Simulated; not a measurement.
The system is GdO.

```
Gd O
1.0
     2.80181    0.00000    0.00000
     0.00000    2.80181    0.00000
     0.00000    0.00000    2.80181
Gd O
1 1
Direct
  0.00000 0.00000 0.00000
  0.50000 0.50000 0.50000
```

The cell comes from a database or a generator and needn't be the stable form of this composition.

Base run:

| Quantity | Value |
| --- | --- |
| Program | unnamed code |
| Functional | PBE |
| Potentials or basis | built-in PAW earlier set |
| Cutoff | 930 eV |
| Density cutoff | 7440 eV |
| k mesh | 9 × 9 × 9 |
| Occupations | fermi-dirac, width 0.05 eV |
| Spin | collinear spin, ferromagnetic start |
| Starting moments | [7.0, 0.0] μB |

Its results: band gap on the k mesh none (metal or under the smearing width); pressure 47.9 GPa; net moment 6.97 μB per cell; site moments Gd +6.73; O +0.02 μB.

Question: After a change of settings the same cell gave: band gap on the k mesh none (metal or under the smearing width); pressure 50.5 GPa; net moment 6.98 μB per cell; site moments Gd +6.74; O +0.02 μB. Which change was it?
A. potentials or basis from built-in PAW earlier set to built-in PAW; cutoff from 930 eV to 420 eV; density cutoff from 7440 eV to 1680 eV; occupations from fermi-dirac, width 0.05 eV to gaussian, width 0.024 eV
B. potentials or basis from built-in PAW earlier set to SSSP efficiency PAW; cutoff from 930 eV to 680 eV; density cutoff from 7440 eV to 6803 eV
C. functional from PBE to r2SCAN; potentials or basis from built-in PAW earlier set to built-in PAW; cutoff from 930 eV to 500 eV; density cutoff from 7440 eV to 2000 eV
D. potentials or basis from built-in PAW earlier set to built-in PAW; cutoff from 930 eV to 420 eV; density cutoff from 7440 eV to 1680 eV

Answer: B.

Caveats: the pressure on the cell as given is tens of GPa; spin-orbit coupling is left out, which moves the levels of the heavy elements; a cell with one magnetic atom can't hold antiferromagnetic order, which such compounds often take; without U or exact exchange the f levels are misplaced, which can close gaps and shift moments and volumes.

Not every run made on this cell is shown here.

Wall times with 2 atoms in the input: PBE single point (5 runs), 3 to 3.7 s each on 2 threads of Intel Xeon at 2.7 GHz; PBE band structure (3 runs), 3 to 6.2 s each on 2 threads of Arm Neoverse V2; r2SCAN band structure, 6.7 s on 2 threads of Arm Neoverse V2. Launch command: `dft run input.yaml --threads 2 --pin off --max-ram 5632MiB --backend cpu --events-out ev --progress --plain --runs-dir out`. Each time covers all that its run computed. The hosts were shared, so the times are rough. The program was a development build.
